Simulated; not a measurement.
# PtS: stress in a strained cell

PtS is deformed so: x and y strained by +1.5 %, z held. What stress and forces result, by LAPW, PAW and all-electron datasets made for the crystal?

Program: an electronic-structure code. Level of theory: DFT PBE, scalar-relativistic. These are calculated values, not measurements.

1 further run of the same task is left out (set aside as unsound or not needed).

## Step 1: The system as given

Symmetry: F-43m, No. 216, cubic system. The conventional cell has a = 5.415 Å, b = 5.415 Å, c = 5.415 Å, α = 90.00°, β = 90.00°, γ = 90.00°. Pt (site symmetry -43m) has 4 S at 2.34 Å as nearest neighbours. Around S (site symmetry -43m) lie 4 Pt at 2.34 Å.

As a file:

```
Pt S
1.0
     0.00000    2.70742    2.70742
     2.70742    0.00000    2.70742
     2.70742    2.70742    0.00000
Pt S
1 1
Direct
  0.00000 0.00000 0.00000
  0.25000 0.25000 0.25000
```

Atoms are numbered in the order of the input: Pt1, S2.

## Step 2: The deformed structure

Space group F-43m before, I-4m2 after.

## Step 3: All-electron LAPW

input.yaml

```yaml
crystal:
  lattice:
    - [0.0, 2.7480337749, 2.7074224384]
    - [2.7480337749, 0.0, 2.7074224384]
    - [2.7480337749, 2.7480337749, 0.0]
  atoms:
    - { symbol: Pt, position: [0.0, 0.0, 0.0] }
    - { symbol: S, position: [0.25, 0.25, 0.25] }
kpoints:
  mp_grid: { grid: [12, 12, 12] }
scf:
  occupations: { method: fermi_dirac, width: 0.03 }
hamiltonian:
  xc: pbe
  pseudopotentials: { kind: all_electron, lapw: { basis_error: 0.0005 } }
output:
  forces: true
  stress: true
  eigenvalues: true
```

Command:

```
$ dft run input.yaml --threads 1 --pin off --max-ram 2048MiB --backend cpu --events-out ev --progress --plain --runs-dir out
```

The log of the run (excerpt; [...] marks lines left out):

```text
LAPW: plane waves up to 9.100 Å⁻¹, error target 5.0e-4 eV per atom; small_component_spin mean_spin; S in spheres of 1.030 Å, 14 of its electrons in bands, Dirac shells []; Pt in spheres of 1.339 Å, 42 of its electrons in bands, Dirac shells []
[...]
Pseudopotentials: kind: all_electron
Pseudopotential: Pt, LAPW, valence charge 42, Koelling and Harmon's equation, gaussian nucleus
Pseudopotential: S, LAPW, valence charge 14, Koelling and Harmon's equation, gaussian nucleus
Functional definition: PBE
[...]
Crystal: 2 atoms, lattice volume = 40.891 Å³
Basis set: ecut = 315.50726189550085 eV, 531 PW (Γ), exchange–correlation at level 2
Bands: 34, of which v1, the nominal top of the filled ones, is band 28 counted from 1 (27 counted from 0)
Symmetry: 8 space group operations
Space group: I-4m2 (ITA 119), of the structure as read, at distance tolerance 3.4e-5 Å
k-points: 163 of 1728 (time reversal used)
[...]
SCF iter   1: F=—  HF=-511820.327065 eV  |F-HF|=—  |Δ(HF+E_count)|=         —  Δρ=3.57e-2  dr2=6.23e-1  ethr=1.11e-3  ⟨swp⟩=2.0  Hψ=35056  notcnv=0
[...]
the basis was enlarged: its passes take 452.0 KiB over the memory plan, 1 of 1 planned eigensolver slots
[...]
SCF iter   7: F=-511819.942965 eV  HF=-511819.942965 eV  |F-HF|=1.33e-8  |Δ(HF+E_count)|=   3.38e-6  Δρ=1.10e-5  dr2=3.57e-8  ethr=6.25e-9  ⟨swp⟩=3.0  Hψ=16481  notcnv=0
[...]
SCF converged after 7 iterations
Free energy (F): -511819.942965 eV
[...]
E sigma→0 (E₀):  -511819.940295 eV
Entropy (-TS):   -0.005340 eV (-2.670 meV/atom)
Fermi energy:    13.672822 eV
[...]
--- Forces (eV/Å), atoms counted from 1 ---
  atom   1  Pt    -0.00000000     0.00000000     0.00000000
  atom   2  S      0.00000000     0.00000000     0.00000000
[...]
--- Stress (GPa, compression-positive) ---
       -3.160917       0.000000       0.000000
        0.000000      -3.160917      -0.000000
        0.000000      -0.000000      -3.046772
  P = ⅓ Tr σ = -3.1229 GPa (-31.229 kbar)
--- Band table (eV; the first three rows and the last of 163) ---
[...]
```

Run time: 1.8 min. Hardware: 1 thread, shared host.

Result: pressure -3.12 GPa; no gap.

## Step 4: PAW with frozen cores

Edit input.yaml of step 3 so:

```diff
@@ -14,3 +14,3 @@
   xc: pbe
-  pseudopotentials: { kind: all_electron, lapw: { basis_error: 0.0005 } }
+  pseudopotentials: { kind: paw }
 output:
@@ -19 +19,6 @@
   eigenvalues: true
+  efg: { contact_densities: true }
+  write_density: true
+  write_potential: true
+  elf: true
+  volumetric_format: npy
```

Command:

```
$ dft run input.yaml --threads 1 --pin off --max-ram 2048MiB --backend cpu --events-out ev --progress --plain --runs-dir out
```

The log of the run:

```text
Pt: output.efg is read without spin–orbit coupling, which moves field gradients at and beside such atoms by some per cent and up to a factor of two; PAW files take it under magnetization.noncollinear and magnetization.spin_orbit
Engine: dft
Pseudopotentials: kind: paw
Pseudopotential: Pt, paw, valence charge 18, recommended cutoff 420 eV (normal)
Pseudopotential: S, paw, valence charge 6, recommended cutoff 420 eV (normal)
Functional definition: PBE
  parameter kappa = 0.804
  parameter beta = 0.06672455060314922
  exchange = pbe_x(kappa = kappa, mu = beta*pi^2/3)
  correlation = pbe_c(beta = beta)
Crystal: 2 atoms, lattice volume = 40.891 Å³
Basis set: ecut = 420 eV, 813 PW (Γ), exchange–correlation on 54×54×54 points (8 copies of the dense FFT grid, shifted against one another)
Bands: 16, of which v1, the nominal top of the filled ones, is band 12 counted from 1 (11 counted from 0)
Symmetry: 8 space group operations
Space group: I-4m2 (ITA 119), of the structure as read, at distance tolerance 3.4e-5 Å
k-points: 163 of 1728 (time reversal used)
Non-local potential: Pt, projectors of the file, l = 0: 3, l = 1: 2, l = 2: 2, l = 3: 1
Non-local potential: S, projectors of the file, l = 0: 2, l = 1: 2, l = 2: 2
PAW form: soft (Blöchl's): semilocal exchange-correlation on the pseudo side does not see the compensation charge
PAW one-centre angular grid: Pt, 590 points (default); XC on 64 Gauss nodes
PAW one-centre angular grid: S, 110 points (default); XC on 64 Gauss nodes
Initial density: superposition of atomic densities (neutral atoms: chi_scale 0, normalization atom), corrected by the library's trained network
Initial wavefunctions: pseudopotential atomic-orbital guess
Functional: x = pbe(κ = 0.804, μ = 0.2195149727645171), c = pbe(β = 0.06672455060314922)
SCF iter   1: F=—  HF=-13425.024597 eV  |F-HF|=—  |Δ(HF+E_count)|=         —  Δρ=2.13e-3  dr2=1.27e-3  ethr=1.77e-3  ⟨swp⟩=5.8  Hψ=13890  notcnv=0
preconditioner: auto → LDOS  [metal: Δε(μ)=0.010 eV  Ē_g=9.798 eV  σ=0.030 eV  W_gap=0.08  n_scr=14 (ndim 8)  ℏωp=23.2 eV  f_vac=0.024  D(μ)=1.77/eV (n_scr^D=14)  β→1.0]
SCF iter   2: F=—  HF=-13425.026089 eV  |F-HF|=—  |Δ(HF+E_count)|=   1.49e-3  Δρ=5.57e-4  dr2=1.64e-4  ethr=5.29e-6  ⟨swp⟩=2.0  Hψ=5849  notcnv=0  defer=22
SCF iter   3: F=—  HF=-13425.026077 eV  |F-HF|=—  |Δ(HF+E_count)|=   1.28e-5  Δρ=1.39e-4  dr2=1.03e-5  ethr=6.82e-7  ⟨swp⟩=2.4  Hψ=3613  notcnv=0  defer=22
SCF iter   4: F=—  HF=-13425.026080 eV  |F-HF|=—  |Δ(HF+E_count)|=   3.71e-6  Δρ=4.28e-5  dr2=6.66e-7  ethr=4.28e-8  ⟨swp⟩=2.3  Hψ=3933  notcnv=0  defer=22
iter 5 did not close the SCF: its close was put off for the readings that it lacked (scf_convergence_deferred on its scf_iter line)
SCF iter   5: F=-13425.026080 eV  HF=-13425.026080 eV  |F-HF|=6.21e-9  |Δ(HF+E_count)|=   1.18e-7  Δρ=1.15e-5  dr2=3.68e-8  ethr=2.77e-9  ⟨swp⟩=2.5  Hψ=4392  notcnv=0  defer=22
SCF iter   6: F=-13425.026080 eV  HF=-13425.026080 eV  |F-HF|=5.37e-10  |Δ(HF+E_count)|=   7.41e-9  Δρ=1.39e-6  dr2=5.47e-10  ethr=1.53e-10  ⟨swp⟩=5.3  Hψ=14963  notcnv=0
SCF 1 converged in 6 iterations: F = -13425.026080 eV  dr2 = 5.47e-10
SCF converged after 6 iterations
Free energy (F): -13425.026080 eV
Harris-Foulkes:  -13425.026080 eV  (|F-HF|=5.37e-10)
Internal energy: -13425.020742 eV  (E = F + TS)
E sigma→0 (E₀):  -13425.023411 eV
Entropy (-TS):   -0.005338 eV (-2.669 meV/atom)
Fermi energy:    11.232371 eV
--- Per-component energies (eV) ---
  E_band       = -324.164678
  E_kinetic    = 743.575241
  E_local      = -2554.387700  (includes V_loc(G=0)·N_el)
  E_nonlocal   = 228.847523
  E_hartree    = 970.123317
  E_xc         = -357.384583
  E_vxc        = -388.294818  (∫ρ·V_xc dr)
  E_paw        = -10054.730905  (= ΣΔE_a)
  E_vpaw       = -294.151386  (= ΣTr[D̂ρ^β])
  E_aug_tail   = 0.000186  (compensation charges beyond the density's cutoff)
  E_ewald      = -2401.063819
  E_smearing   = -0.005338  (= −TS)
  E_closure    = 0.000000  (closes the sum)
  Σ components = -13425.026080   (vs F -13425.026080, Δ=0.00e0)
--- Forces (eV/Å), atoms counted from 1 ---
  atom   1  Pt    -0.00000000    -0.00000000     0.00000000
  atom   2  S     -0.00000000     0.00000000    -0.00000000
  max |Σ_I F_I| component: 3.89e-16 eV/Å
--- Stress (GPa, compression-positive) ---
       -3.212390       0.000000      -0.000000
        0.000000      -3.212390      -0.000000
        0.000000      -0.000000      -3.095275
  P = ⅓ Tr σ = -3.1734 GPa (-31.734 kbar)
--- PAW observables at the nuclei: V_zz in 10²¹ V/m², potentials from the cell's mean, atoms counted from 1 ---
  atom   1  Pt V_zz =    +0.266995   η = 0.0000   by run symmetry: allowed
            electrostatic potential = -16114.079698 V   contact ρ = 12084445.552419 e/Å³
  atom   2  S  V_zz =    -0.199881   η = 0.0000   by run symmetry: allowed
            electrostatic potential = -1636.331325 V   contact ρ = 19770.048699 e/Å³
--- Band table (eV; the first three rows and the last of 163) ---
  k-point 0: bands = ["-87.2295", "-41.4903", "-41.4903", "-41.4740", "-3.6671", "5.1374", "5.1374", "5.1505", "8.1603", "8.2289", "12.1163", "13.3527", "13.3527", "13.3982", "18.0561", "18.0561"]
  k-point 1: bands = ["-87.2295", "-41.4907", "-41.4904", "-41.4743", "-3.6189", "5.0842", "5.1667", "5.1779", "8.1508", "8.2162", "12.1061", "13.2622", "13.2641", "13.3146", "17.8453", "18.1615"]
  k-point 2: bands = ["-87.2294", "-41.4919", "-41.4907", "-41.4750", "-3.4846", "4.9541", "5.2443", "5.2608", "8.1395", "8.1949", "11.6731", "13.0079", "13.0291", "13.4298", "17.5011", "18.4371"]
  k-point 162: bands = ["-87.2293", "-41.4940", "-41.4940", "-41.4830", "-2.6227", "4.2598", "6.3081", "6.3081", "8.2044", "8.7374", "8.7411", "9.8350", "9.8350", "16.1100", "16.6393", "20.9657"]
```

It took 14 s on 1 thread, shared host.

Result: pressure -3.17 GPa; no gap; Vzz Pt1 0.27 (η = 0.00), S2 -0.20 (η = 0.00) (10²¹ V/m²).

The fields are shown in the conventional cell of this run's space group, carried over from its grid by interpolation.

Density in a lattice plane of the grid's cell (edges 3.89 and 5.41 Å, at 0.000 of the third edge), which holds Pt and S.

Ten even steps from ' ' (0.00 e/Å³) to '@' (11.95 e/Å³):
```
%%##++::..                  ..::++##
++==--..                      ..--==
......                          ....
                                    
                                    
                                    
                                    
                                    
                                    
                                    
                                    
                                    
                                    
                                    
                                    
                                    
......                          ....
++==--..                      ..--==
%%##++::..                  ..::++##
@@@@**--..                  ..--**@@
```
Columns run along the first of these edges and rows up along the second, over one cell in 18 and 20 even steps from the bottom left corner. Atoms in the plane (fractional): Pt at (0.00, 0.00), S at (0.50, 0.75).

ELF in the same plane.

Ten even steps from ' ' (0.01) to '@' (0.83):
```
%%%%##**==--==**######**==--==**##%%
####**==--==##@@@@@@@@@@##==--==**##
**++==--==##@@@@%%##%%@@@@##==--==++
==----==**@@@@%%--..--%%@@@@**==----
--::--==##@@@@++      ++@@@@##==--::
....::==##%%%%**--..--**%%%%##==::..
    ..--**%%%%%%%%##%%%%%%%%**--..  
      ::==**%%@@@@@@@@@@%%**==::    
        ::--++**######**++--::      
          ..::--======--::..        
            ..............          
                                    
                                    
........                      ......
--::::::....              ....::::::
==------::::..          ..::::------
**++==----::::..      ..::::----==++
####**++----::....  ....::----++**##
%%%%##**==--::::::..::::::--==**##%%
##%%##**==------======------==**##%%
```
Columns run along the first of these edges and rows up along the second, over one cell in 18 and 20 even steps from the bottom left corner. Atoms in the plane (fractional): Pt at (0.00, 0.00), S at (0.50, 0.75).

Both are smooth fields of the valence electrons: close to the nuclei they are not physical.

The highest ELF values outside the cores: 0.86 in the shell around S, 0.7 Å from S.

## Step 5: All-electron PAW on datasets made for the crystal

Edit input.yaml of step 4 so:

```diff
@@ -14,3 +14,3 @@
   xc: pbe
-  pseudopotentials: { kind: paw }
+  pseudopotentials: { kind: all_electron, datasets: crystal }
 output:
@@ -20,5 +20 @@
   efg: { contact_densities: true }
-  write_density: true
-  write_potential: true
-  elf: true
-  volumetric_format: npy
```

Command:

```
$ dft run input.yaml --threads 1 --pin off --max-ram 2048MiB --backend cpu --events-out ev --progress --plain --runs-dir out
```

The log of the run (excerpt; [...] marks lines left out):

```text
[...]
Pt: output.efg is read without spin–orbit coupling, which moves field gradients at and beside such atoms by some per cent and up to a factor of two; PAW files take it under magnetization.noncollinear and magnetization.spin_orbit
[...]
Pseudopotentials: kind: all_electron
Pseudopotential: Pt, paw, valence charge 18, recommended cutoff 300 eV (normal), Koelling and Harmon's equation, gaussian nucleus
Pseudopotential: S, paw, valence charge 6, recommended cutoff 300 eV (normal), Koelling and Harmon's equation, gaussian nucleus
Functional definition: PBE
[...]
Crystal: 2 atoms, lattice volume = 40.891 Å³
Basis set: ecut = 300 eV, 515 PW (Γ), exchange–correlation on 48×48×48 points (8 copies of the dense FFT grid, shifted against one another)
Bands: 12, of which v1, the nominal top of the filled ones, is band 8 counted from 1 (7 counted from 0)
Symmetry: 8 space group operations
[...]
--- Forces (eV/Å), atoms counted from 1 ---
  atom   1  Pt    -0.00000000    -0.00000000     0.00000000
  atom   2  S     -0.00000000    -0.00000000     0.00000000
[...]
--- Stress (GPa, compression-positive) ---
       -3.162668      -0.000000       0.000000
        0.000000      -3.162668      -0.000000
        0.000000      -0.000000      -3.048450
  P = ⅓ Tr σ = -3.1246 GPa (-31.246 kbar)
  It holds what live shells' own plane waves past their cutoff add
--- PAW observables at the nuclei: V_zz in 10²¹ V/m², potentials from the cell's mean, atoms counted from 1 ---
  atom   1  Pt V_zz =    +0.284829   η = 0.0000   by run symmetry: allowed
            electrostatic potential = -16114.063017 V   contact ρ = 12077515.332097 e/Å³
  atom   2  S  V_zz =    -0.199008   η = 0.0000   by run symmetry: allowed
            electrostatic potential = -1636.423755 V   contact ρ = 19788.139274 e/Å³
--- Band table (eV; the first three rows and the last of 163) ---
  k-point 0: bands = ["-1.2268", "7.5777", "7.5777", "7.5910", "10.6006", "10.6688", "14.5553", "15.7929", "15.7929", "15.8386"]
[...]
```

Wall time 28 s (1 thread, shared host).

Result: pressure -3.12 GPa; no gap; Vzz Pt1 0.28 (η = 0.00), S2 -0.20 (η = 0.00) (10²¹ V/m²).

## Step 6: Stress and forces compared

Stress (GPa, compression positive):

```csv
method,xx,yy,zz,yz,xz,xy
LAPW,-3.16,-3.16,-3.05,0.00,0.00,0.00
PAW,-3.21,-3.21,-3.10,0.00,0.00,0.00
crystal datasets,-3.16,-3.16,-3.05,0.00,0.00,0.00
```

| method | pressure (GPa) | Vzz Pt1 (10²¹ V/m²) | Vzz S2 (10²¹ V/m²) | SCF cycles, all passes | time |
| --- | --- | --- | --- | --- | --- |
| LAPW | -3.12 | – | – | 7 | 1.8 min |
| PAW | -3.17 | 0.27 | -0.20 | 6 | 14 s |
| crystal datasets | -3.12 | 0.28 | -0.20 | 10 | 28 s |

## Step 7: Outcome

```
                                 quantity                                              value
                                 pressure  LAPW -3.12, PAW -3.17, crystal datasets -3.12 GPa
largest shear or deviatoric stress (LAPW)                                           0.08 GPa
```

The largest part of the stress beyond the pressure is 0.08 GPa in size, in the zz component; the atoms are carried along and not relaxed. No run of the undeformed cell stands beside it, so the pressure holds what the given cell had before the change. PAW: stress within 0.05 GPa of LAPW. Crystal datasets: stress within 0.01 GPa of LAPW. Spin-orbit coupling is left out, though the cell holds Pt; in elements this heavy it can shift bands and gaps by tenths of an eV.
